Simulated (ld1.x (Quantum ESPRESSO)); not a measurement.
# A PAW potential for Ac, from input to tests

Do these settings give a usable potential? It is generated, then checked for transferability, scattering, ghosts and hardness.

Program: ld1.x (Quantum ESPRESSO) 7.5. Reference atom: LDA (PW92), scalar-relativistic, spherical and spin-unpolarised. All values are calculated.

### Step 1. The atom and the settings

The settings as typed:

```json
{
  "element": "actinium (Ac, Z = 89)",
  "type": "PAW",
  "frozen core": "[Xe] 4f14 5d10",
  "valence charge": "11",
  "reference configuration": "6s2 6p6 6d1 7s2 7p0",
  "partial waves": "6s (bound): rcut 2.05, rcutus 2.35 bohr; 7s (bound): rcut 2.05, rcutus 2.35 bohr; 6p (bound): rcut 3.30, rcutus 3.60 bohr; 7p (bound, empty): rcut 3.30, rcutus 3.60 bohr; 6d (bound): rcut 3.50, rcutus 3.90 bohr; 6d channel at 1.75 Ry: rcut 3.50, rcutus 3.90 bohr; 5f channel at 0.35 Ry: rcut 2.80, rcutus 3.05 bohr; 5f channel at 2.4 Ry: rcut 2.80, rcutus 3.05 bohr",
  "local potential": "all-electron potential smoothed inside 3.60 bohr (lloc = -2)",
  "core correction": "Bessel-smoothed model core inside 2.30 bohr",
  "augmentation charge": "PSQ, inside the norm-conserving radii"
}
```

The outer shells as boxes (Hund's rule for the drawing; the calculation is spin-unpolarised):

```
[Xe] core
4f [↑↓][↑↓][↑↓][↑↓][↑↓][↑↓][↑↓]
5d [↑↓][↑↓][↑↓][↑↓][↑↓]
6s [↑↓]
6p [↑↓][↑↓][↑↓]
6d [↑ ][  ][  ][  ][  ]
7s [↑↓]
7p [  ][  ][  ]
```

An earlier all-electron run gives the scale for the radii.

All-electron outer shells of the reference configuration (LDA (PW92), scalar-relativistic, ld1.x):

```json
{"shell": "5d", "level (eV)": "-80.18", "outermost node (bohr)": "0.45", "outermost maximum (bohr)": "0.86"}
{"shell": "6s", "level (eV)": "-40.83", "outermost node (bohr)": "0.83", "outermost maximum (bohr)": "1.45"}
{"shell": "6p", "level (eV)": "-20.25", "outermost node (bohr)": "0.95", "outermost maximum (bohr)": "1.75"}
{"shell": "7s", "level (eV)": "-4.09", "outermost node (bohr)": "1.90", "outermost maximum (bohr)": "3.71"}
{"shell": "6d", "level (eV)": "-2.37", "outermost node (bohr)": "1.17", "outermost maximum (bohr)": "2.65"}
{"shell": "7p", "level (eV)": "-1.25", "outermost node (bohr)": "2.40", "outermost maximum (bohr)": "5.27"}
{"shell": "5f", "level (eV)": "-0.12", "outermost node (bohr)": "0.47", "outermost maximum (bohr)": "1.27"}
```

### Step 2. Generation

Input file Ac.in:

```
 &input
   title='Ac', zed=89., rel=1, dft='PW', iswitch=3,
   config='[Rn] 5f-2 6d1 7s2 7p0',
   nld=4, rlderiv=4.25, eminld=-5.0, emaxld=5.0, deld=0.02
 /
 &inputp
   pseudotype=3, lpaw=.true., tm=.true., lloc=-2, rcloc=3.60,
   nlcc=.true., new_core_ps=.true., rcore=2.30,
   which_augfun='PSQ', rmatch_augfun_nc=.true.,
   file_pseudopw='Ac.UPF', file_wfcaegen='ae.wfc', file_wfcncgen='nc.wfc', file_beta='beta', file_chi='chi', file_wfcusgen='us.wfc'
 /
8
6S  1  0   2.00   0.00  2.05  2.35  0.0
7S  2  0   2.00   0.00  2.05  2.35  0.0
6P  2  1   6.00   0.00  3.30  3.60  0.0
7P  3  1   0.00   0.00  3.30  3.60  0.0
6D  3  2   1.00   0.00  3.50  3.90  0.0
6D  3  2   0.00   1.75  3.50  3.90  0.0
5F  4  3  -2.00   0.35  2.80  3.05  0.0
5F  4  3  -2.00   2.40  2.80  3.05  0.0
 &test
   configts(1)='6s2 6p6 6d1 7s2 7p0'
 /
```

The run is started by

```bash
$ ld1.x < Ac.in > Ac.out
```

What the program wrote to Ac.out (without the banner and most projector matrices):

```text
     Program LD1 v.7.5
     --------------------------- All-electron run ----------------------------

     Ac
     scalar relativistic calculation

     atomic number is 89.00
     dft =PW   lsd =0 sic =0 latt =0  beta=0.20 tr2=1.0E-14
     Exchange-correlation= PW
                           (   1   4   0   0   0   0   0)
     mesh =1289 r(mesh) = 100.62127 a.u. xmin = -7.00 dx = 0.01250
     1 Ry =  13.60569312 eV, c = 137.03599908

     n l     nl                  e(Ry)          e(Ha)          e(eV)
     1 0     1S 1( 2.00)     -7867.5877     -3933.7939   -107043.9839
     2 0     2S 1( 2.00)     -1452.5056      -726.2528    -19762.3460
     2 1     2P 1( 6.00)     -1219.6417      -609.8209    -16594.0707
     3 0     3S 1( 2.00)      -362.1811      -181.0906     -4927.7254
     3 1     3P 1( 6.00)      -297.0084      -148.5042     -4041.0053
     4 0     4S 1( 2.00)       -89.9269       -44.9634     -1223.5178
     4 1     4P 1( 6.00)       -68.6168       -34.3084      -933.5786
     3 2     3D 1(10.00)      -237.6313      -118.8157     -3233.1389
     5 0     5S 1( 2.00)       -19.3206        -9.6603      -262.8708
     5 1     5P 1( 6.00)       -12.8700        -6.4350      -175.1048
     4 2     4D 1(10.00)       -46.2298       -23.1149      -628.9887
     6 0     6S 1( 2.00)        -3.0009        -1.5005       -40.8297
     5 2     5D 1(10.00)        -5.8932        -2.9466       -80.1805
     4 3     4F 1(14.00)       -22.1270       -11.0635      -301.0525
     6 1     6P 1( 6.00)        -1.4884        -0.7442       -20.2510
     6 2     6D 1( 1.00)        -0.1744        -0.0872        -2.3733
     7 0     7S 1( 2.00)        -0.3003        -0.1501        -4.0856
     7 1     7P 1( 0.00)        -0.0919        -0.0460        -1.2504

     final scf error:  1.9E-15 reached in  36 iterations

     Etot =  -51381.616916 Ry,  -25690.808458 Ha, -699082.511923 eV

     Ekin =   59686.456353 Ry,   29843.228177 Ha,  812075.608740 eV
     Encl = -129474.395451 Ry,  -64737.197726 Ha,-1761588.891798 eV
     Eh   =   19269.979047 Ry,    9634.989523 Ha,  262181.421400 eV
     Exc  =    -863.656865 Ry,    -431.828432 Ha,  -11750.650265 eV

     normalization and overlap integrals

     s(1S/1S) =  1.000000  <r> =   0.0143  <r2> =    0.0003  r(max) =   0.0086
     s(2S/2S) =  1.000000  <r> =   0.0602  <r2> =    0.0043  r(max) =   0.0510
     s(2P/2P) =  1.000000  <r> =   0.0556  <r2> =    0.0038  r(max) =   0.0428
     s(3S/3S) =  1.000000  <r> =   0.1553  <r2> =    0.0276  r(max) =   0.1439
     s(3P/3P) =  1.000000  <r> =   0.1588  <r2> =    0.0293  r(max) =   0.1457
     s(4S/4S) =  1.000000  <r> =   0.3378  <r2> =    0.1288  r(max) =   0.3203
     s(4P/4P) =  1.000000  <r> =   0.3628  <r2> =    0.1494  r(max) =   0.3409
     s(3D/3D) =  1.000000  <r> =   0.1443  <r2> =    0.0243  r(max) =   0.1193
     s(5S/5S) =  1.000000  <r> =   0.7135  <r2> =    0.5691  r(max) =   0.6696
     s(5P/5P) =  1.000000  <r> =   0.8046  <r2> =    0.7268  r(max) =   0.7493
     s(4D/4D) =  1.000000  <r> =   0.3776  <r2> =    0.1641  r(max) =   0.3452
     s(6S/6S) =  1.000000  <r> =   1.5964  <r2> =    2.8477  r(max) =   1.4533
     s(5D/5D) =  1.000000  <r> =   0.9611  <r2> =    1.0507  r(max) =   0.8597
     s(4F/4F) =  1.000000  <r> =   0.3788  <r2> =    0.1688  r(max) =   0.3009
     s(6P/6P) =  1.000000  <r> =   1.9751  <r2> =    4.3960  r(max) =   1.7531
     s(6D/6D) =  1.000000  <r> =   3.5377  <r2> =   14.9125  r(max) =   2.6482
     s(7S/7S) =  1.000000  <r> =   4.3036  <r2> =   20.8909  r(max) =   3.7112
     s(7P/7P) =  1.000000  <r> =   6.2100  <r2> =   43.9486  r(max) =   5.2665

     ------------------------ End of All-electron run ------------------------

     --------------------- Generating PAW atomic setup --------------------

      Generating local potential from pseudized AE potential:
      Matching radius rcloc =   3.6000
      Enforcing V''(0)=0 (lloc=-2)

      Local pseudo, rcloc= 3.620 Estimated cut-off energy=     2.47 Ry

      Computing core charge for nlcc:

       r > 2.31 : true rho core
      Core charge pseudized with two Bessel functions
      Integrated core pseudo-charge :   1.93
      Wfc-us  6S rcutus= 2.366  Estimated cut-off energy=     9.75 Ry
      Wfc-us  7S rcutus= 2.366  Estimated cut-off energy=    19.15 Ry
      Wfc-us  6P rcutus= 3.620  Estimated cut-off energy=     6.75 Ry
      Wfc-us  7P rcutus= 3.620  Estimated cut-off energy=    12.63 Ry
      Wfc-us  6D rcutus= 3.902  Estimated cut-off energy=     7.57 Ry
      Wfc-us  6D rcutus= 3.902  Estimated cut-off energy=     7.41 Ry
      Wfc-us  5F rcutus= 3.038  Estimated cut-off energy=    27.31 Ry
      Wfc-us  5F rcutus= 3.038  Estimated cut-off energy=    17.39 Ry

     Required augmentation: PSQ   radius:    3.900000
      Problem with multipole  2  0:  8  3 l3=  3     -0.0000129
      Problem with multipole  4  1:  5  2 l3=  3      0.0000249

     Q pseudized with Bessel functions
     Expected ecutrho=     106.2782 due to l1=  0   l2=  3

     Estimated PAW energy = -911.480545 Ryd

     The PAW screened D coefficients
    -1.92544    -0.45544     0.00000     0.00000     0.00000     0.00000
     0.00000     0.00000
    -0.45544    -0.25953     0.00000     0.00000     0.00000     0.00000
     0.00000     0.00000
     0.00000     0.00000    -1.34214    -0.24204     0.00000     0.00000
     0.00000     0.00000
     0.00000     0.00000    -0.24204    -0.63858     0.00000     0.00000
     0.00000     0.00000
     0.00000     0.00000     0.00000     0.00000    -0.22351    -0.04792
     0.00000     0.00000
     0.00000     0.00000     0.00000     0.00000    -0.04792     0.20709
     0.00000     0.00000
     0.00000     0.00000     0.00000     0.00000     0.00000     0.00000
    -0.57843     0.32606
     0.00000     0.00000     0.00000     0.00000     0.00000     0.00000
     0.32606     0.20086

     The PAW descreened D coefficients (US)
    -2.96316    -0.94297     0.00000     0.00000     0.00000     0.00000
     0.00000     0.00000
    -0.94297    -0.47166     0.00000     0.00000     0.00000     0.00000
     0.00000     0.00000
     0.00000     0.00000    -0.19627    -0.60089     0.00000     0.00000
     0.00000     0.00000
     0.00000     0.00000    -0.60089    -1.50966     0.00000     0.00000
     0.00000     0.00000
     0.00000     0.00000     0.00000     0.00000     0.07871     0.29041
     0.00000     0.00000
     0.00000     0.00000     0.00000     0.00000     0.29041     0.70616
     0.00000     0.00000
     0.00000     0.00000     0.00000     0.00000     0.00000     0.00000
    -0.13373     0.79682
     0.00000     0.00000     0.00000     0.00000     0.00000     0.00000
     0.79682     0.50824

     ------------------- End of pseudopotential generation -------------------

     [... the all-electron block is printed once more ...]


     Computing logarithmic derivative in   4.23182
     Computing logarithmic derivative in   4.23182
     Computing the partial wave expansion
     R is outside the sphere for l=    0 j= 0.00
     R is outside the sphere for l=    0 j= 0.00
     R is outside the sphere for l=    1 j= 0.00
     R is outside the sphere for l=    1 j= 0.00
     R is outside the sphere for l=    2 j= 0.00
     R is outside the sphere for l=    2 j= 0.00
     R is outside the sphere for l=    3 j= 0.00
     R is outside the sphere for l=    3 j= 0.00

     ---------------------- Testing the pseudopotential ----------------------

     Ac
     scalar relativistic calculation

     atomic number is 89.00   valence charge is 11.00
     dft = SLA  PW   NOGX NOGC   lsd =0 sic =0 latt =0  beta=0.20 tr2=1.0E-14
     mesh =1289 r(mesh) = 100.62127 xmin = -7.00 dx = 0.01250

     n l     nl             e AE (Ry)        e PS (Ry)    De AE-PS (Ry)
     1 0     6S   1( 2.00)       -3.00093       -3.00090       -0.00003
     2 1     6P   1( 6.00)       -1.48842       -1.48840       -0.00002
     3 2     6D   1( 1.00)       -0.17443       -0.17442       -0.00001
     2 0     7S   1( 2.00)       -0.30028       -0.30028       -0.00000
     3 1     7P   1( 0.00)       -0.09191       -0.09190       -0.00000

     eps = 7.3E-15  iter =  5

     Etot =  -51381.616916 Ry,  -25690.808458 Ha, -699082.511923 eV
     Etotps =  -911.480544 Ry,    -455.740272 Ha,  -12401.324575 eV

     Ekin =     123.431766 Ry,      61.715883 Ha,    1679.374730 eV
     Encl =    -217.291805 Ry,    -108.645903 Ha,   -2956.405619 eV
     Ehrt =      46.036463 Ry,      23.018231 Ha,     626.357983 eV
     Ecxc =    -863.656968 Ry,    -431.828484 Ha,  -11750.651668 eV
     (Ecc =      -1.448681 Ry,      -0.724341 Ha,     -19.710310 eV)

     ---------------------- End of pseudopotential test ----------------------
```

Run time: 2 s. Hardware: 1 thread of Neoverse-V1, shared host. (Generation and the later configuration tests together.)

Partial waves on a coarse radial grid (AE all-electron, PS pseudo):

| r (bohr) | 7s AE | 7s PS |
| --- | --- | --- |
| 0.195 | -0.0514 | -0.1722 |
| 0.390 | 0.0206 | -0.3204 |
| 0.585 | 0.1743 | -0.4253 |
| 0.780 | 0.0336 | -0.4758 |
| 0.975 | -0.1573 | -0.4705 |
| 1.170 | -0.2620 | -0.4161 |
| 1.365 | -0.2656 | -0.3251 |
| 1.560 | -0.1967 | -0.2116 |
| 1.755 | -0.0887 | -0.0883 |
| 1.950 | 0.0329 | 0.0352 |
| 2.145 | 0.1515 | 0.1522 |
| 2.340 | 0.2579 | 0.2579 |
| 2.535 | 0.3475 | 0.3475 |
| 2.730 | 0.4195 | 0.4195 |
| 2.925 | 0.4745 | 0.4745 |
| 3.120 | 0.5138 | 0.5138 |
| 3.315 | 0.5397 | 0.5397 |
| 3.510 | 0.5539 | 0.5539 |
| 3.705 | 0.5587 | 0.5587 |
| 3.900 | 0.5556 | 0.5556 |
| 4.095 | 0.5461 | 0.5461 |
| 4.290 | 0.5318 | 0.5318 |
| 4.485 | 0.5137 | 0.5137 |
| 4.680 | 0.4927 | 0.4927 |
| 4.875 | 0.4699 | 0.4699 |
| 5.070 | 0.4458 | 0.4458 |

### Step 3. Transferability test

Input file Ac.test.in:

```
 &input
   title='Ac', zed=89., rel=1, dft='PW', iswitch=2,
   config='[Rn] 5f-2 6d1 7s2 7p0'
 /
 &test
   file_pseudo='Ac.UPF', nconf=10,
   configts(1)='6s2 6p6 6d1 7s2 7p0',
   configts(2)='6s2 6p6 6d1 7s1 7p0',
   configts(3)='6s2 6p6 6d1 7s0 7p0',
   configts(4)='6s2 6p6 6d0 7s0 7p0',
   configts(5)='6s2 6p6 6d2 7s0 7p0',
   configts(6)='6s2 6p6 6d0 7s2 7p0',
   configts(7)='6s2 6p6 6d1 7s0 7p1',
   configts(8)='6s2 6p6 6d1 7s0 7p2',
   configts(9)='6s2 6p6 6d1 7s2 7p0', lsdts(9)=1,
   configts(10)='6s2 6p6 6d1 7s1 7p0', lsdts(10)=1
 /
```

The run is started by

```bash
$ ld1.x < Ac.test.in > Ac.test.out
```

Ac.test.out, the pseudopotential blocks:

```text
     ---------------------- Testing the pseudopotential ----------------------

     Ac
     scalar relativistic calculation

     atomic number is 89.00   valence charge is 11.00
     dft =SLA  PW   NOGX NOGC   lsd =0 sic =0 latt =0  beta=0.20 tr2=1.0E-14
     mesh =1289 r(mesh) = 100.62127 xmin = -7.00 dx = 0.01250

     n l     nl             e AE (Ry)        e PS (Ry)    De AE-PS (Ry)
     1 0     6S   1( 2.00)       -3.00093       -3.00090       -0.00003
     2 1     6P   1( 6.00)       -1.48842       -1.48840       -0.00002
     3 2     6D   1( 1.00)       -0.17443       -0.17442       -0.00001
     2 0     7S   1( 2.00)       -0.30028       -0.30028       -0.00000
     3 1     7P   1( 0.00)       -0.09191       -0.09190       -0.00000

     eps = 7.3E-15  iter =  5

     Etot =  -51381.616916 Ry,  -25690.808458 Ha, -699082.511923 eV
     Etotps =  -911.480544 Ry,    -455.740272 Ha,  -12401.324575 eV

     Ekin =     123.431766 Ry,      61.715883 Ha,    1679.374730 eV
     Encl =    -217.291805 Ry,    -108.645903 Ha,   -2956.405619 eV
     Ehrt =      46.036463 Ry,      23.018231 Ha,     626.357983 eV
     Ecxc =    -863.656968 Ry,    -431.828484 Ha,  -11750.651668 eV
     (Ecc =      -1.448681 Ry,      -0.724341 Ha,     -19.710310 eV)

     ---------------------- End of pseudopotential test ----------------------

     ---------------------- Testing the pseudopotential ----------------------

     Ac
     [...]
     n l     nl             e AE (Ry)        e PS (Ry)    De AE-PS (Ry)
     1 0     6S   1( 2.00)       -3.43066       -3.43070        0.00003
     2 1     6P   1( 6.00)       -1.91484       -1.91486        0.00002
     3 2     6D   1( 1.00)       -0.56140       -0.56143        0.00003
     2 0     7S   1( 1.00)       -0.65580       -0.65585        0.00005
     3 1     7P   1( 0.00)       -0.38832       -0.38845        0.00012

     eps = 7.1E-15  iter = 12

     Etot =  -51381.142597 Ry,  -25690.571299 Ha, -699076.058489 eV
     Etotps =  -911.006085 Ry,    -455.503042 Ha,  -12394.869222 eV
     dEtot_ae =       0.474319 Ry
     dEtot_ps =       0.474460 Ry,   Delta E=      -0.000141 Ry

     [...]
     ---------------------- End of pseudopotential test ----------------------

     ---------------------- Testing the pseudopotential ----------------------

     Ac
     [...]
     n l     nl             e AE (Ry)        e PS (Ry)    De AE-PS (Ry)
     1 0     6S   1( 2.00)       -3.92561       -3.92602        0.00042
     2 1     6P   1( 6.00)       -2.40250       -2.40282        0.00032
     3 2     6D   1( 1.00)       -0.99631       -0.99639        0.00008
     2 0     7S   1( 0.00)       -1.04003       -1.04031        0.00028
     3 1     7P   1( 0.00)       -0.71157       -0.71210        0.00053

     eps = 2.0E-15  iter = 10

     Etot =  -51380.295789 Ry,  -25690.147895 Ha, -699064.537077 eV
     Etotps =  -910.158934 Ry,    -455.079467 Ha,  -12383.343154 eV
     dEtot_ae =       1.321127 Ry
     dEtot_ps =       1.321610 Ry,   Delta E=      -0.000483 Ry

     [...]
     ---------------------- End of pseudopotential test ----------------------
```

7 tests gave no usable energy difference (6s2 6p6 6d0 7s0 7p0; 6s2 6p6 6d2 7s0 7p0; 6s2 6p6 6d0 7s2 7p0; 6s2 6p6 6d1 7s0 7p1; others); the test run stopped with "negative rho".

Energies count from the reference configuration 6s2 6p6 6d1 7s2 7p0; the error is all-electron less pseudo.

| valence configuration | charge | ΔE all-electron (eV) | error AE − PS (meV) |
| --- | --- | --- | --- |
| 6s2 6p6 6d1 7s1 7p0 | +1 | 6.453 | -1.9 |
| 6s2 6p6 6d1 7s0 7p0 | +2 | 17.975 | -6.6 |

### Step 4. Does it scatter like the atom?

Taken from the files of the generation run. The phase is arctan(r·u′/u) with u = r·R, unwrapped, with energies in Ry. A pole is an energy at which the radial function vanishes at the test radius. The pseudo phase is shifted by a multiple of π to meet the all-electron one at the reference energy. Levels narrower than the energy grid can be missing from the poles. The last column is the largest difference on the grid between −1 and +1 Ry.

| channel | radius (bohr) | reference (Ry) | poles AE | poles PS | window around the reference with phases within 0.05 rad (Ry) | largest difference near zero (rad) |
| --- | --- | --- | --- | --- | --- | --- |
| s | 4.23 | -0.30 | -2.99, 0.49, 4.16 | -2.99, 0.49, 3.96 | below 1.9 | 0.001 |
| p | 4.23 | -0.09 | -1.46, 1.36 | -1.46, 1.33, 4.80 | below 2.3 | 0.005 |
| d | 4.23 | -0.17 | 0.14, 2.85 | 0.14, 2.91 | below 4.1 | 0.011 |
| f | 4.23 | 0.35 | 0.05, 1.95 | 0.07, 1.95 | 0.1 to 3.1 | 0.283 |

Phases (rad) along the scan:

| E (Ry) | f AE | f PS | p AE | p PS |
| --- | --- | --- | --- | --- |
| -5.00 | 1.467 | 1.467 | 1.460 | 1.460 |
| -4.48 | 1.462 | 1.462 | 1.453 | 1.453 |
| -3.96 | 1.455 | 1.455 | 1.445 | 1.445 |
| -3.44 | 1.447 | 1.447 | 1.434 | 1.434 |
| -2.92 | 1.438 | 1.438 | 1.420 | 1.420 |
| -2.40 | 1.425 | 1.425 | 1.399 | 1.399 |
| -1.88 | 1.408 | 1.408 | 1.358 | 1.357 |
| -1.36 | 1.383 | 1.384 | -1.716 | -1.716 |
| -0.84 | 1.341 | 1.343 | -1.843 | -1.843 |
| -0.32 | 1.230 | 1.241 | -2.054 | -2.054 |
| 0.20 | -1.817 | -1.813 | -3.528 | -3.531 |
| 0.72 | -2.544 | -2.524 | -4.521 | -4.524 |
| 1.24 | -4.403 | -4.391 | -4.689 | -4.695 |
| 1.76 | -4.668 | -4.665 | -4.777 | -4.790 |
| 2.28 | -4.782 | -4.782 | -4.874 | -4.920 |
| 2.80 | -4.928 | -4.925 | -5.129 | -5.622 |
| 3.32 | -5.881 | -5.650 | -7.072 | -7.551 |
| 3.84 | -7.595 | -7.514 | -7.655 | -7.748 |
| 4.36 | -7.762 | -7.723 | -7.767 | -7.817 |
| 4.88 | -7.828 | -7.793 | -7.820 | -7.860 |

### Step 5. Cutoff and ghost test in a Bessel basis

A separate test, outside the generator: the pseudo-atom's Hamiltonian at the reference potential is diagonalised in spherical Bessel functions j_l(qr) that vanish at 20 bohr, with q² up to the cutoff.

All-electron valence levels (Ry): 6s -3.0009, 7s -0.3003, 6p -1.4884, 7p -0.0919, 6d -0.1744. The lowest levels of each channel (Ry) by cutoff; the last column sums, over occupied levels, occupation times the distance from the level at 400 Ry. A positive value at high cutoff is not a bound level.

| cutoff (Ry) | s #1 | s #2 | p #1 | p #2 | d #1 | f #1 | Σ f·Δε (mRy) |
| --- | --- | --- | --- | --- | --- | --- | --- |
| 8 | -2.9967 | -0.2956 | -1.4882 | -0.0833 | -0.1744 | 0.0911 | 19.3 |
| 10 | -3.0004 | -0.2985 | -1.4883 | -0.0909 | -0.1744 | 0.0910 | 5.5 |
| 12 | -3.0006 | -0.2996 | -1.4884 | -0.0915 | -0.1745 | 0.0908 | 2.2 |
| 15 | -3.0007 | -0.3001 | -1.4884 | -0.0917 | -0.1745 | 0.0765 | 1.1 |
| 18 | -3.0009 | -0.3003 | -1.4884 | -0.0918 | -0.1745 | 0.0233 | 0.3 |
| 21 | -3.0009 | -0.3003 | -1.4884 | -0.0918 | -0.1745 | 0.0111 | 0.2 |
| 25 | -3.0009 | -0.3003 | -1.4884 | -0.0919 | -0.1745 | 0.0103 | 0.1 |
| 400 | -3.0009 | -0.3003 | -1.4884 | -0.0919 | -0.1745 | 0.0092 | 0.0 |

The sum stays within 10 mRy from 10 Ry and within 1 mRy from 18 Ry. The sum leaves out empty levels, which can need more. Ghost test: no level below the all-electron spectrum of its channel (s, p, d, f tested).

### Step 6. Results

| quantity | value |
| --- | --- |
| cutoffs for 10 and 1 mRy, occupied levels | 10 Ry and 18 Ry |
| bound ghosts | none found |
| largest test error (AE − PS) | -6.6 meV, for 6s2 6p6 6d1 7s0 7p0 (7 tests unsolved) |
| largest phase difference near zero energy, channels read | 0.283 rad |
| lowest eigenvalue of the overlap (Bessel basis) | 0.077 (p) |
| density cutoff estimated by the generator | 106 Ry |

The worst unpolarised test, 6s2 6p6 6d1 7s0 7p0, is off by 6.6 meV on 18.0 eV; by total energies transferability rates as good where solved. The test run broke off, so later configurations gave nothing; the verdict rests on few tests. By its cutoff, 10 Ry for the looser tolerance, it is soft on the atom at that tolerance. No bound ghost shows below the valence levels. Of the channels read, f scatters worst near zero energy, by up to 0.28 rad. These are tests on the free atom; a crystal test is still owed.
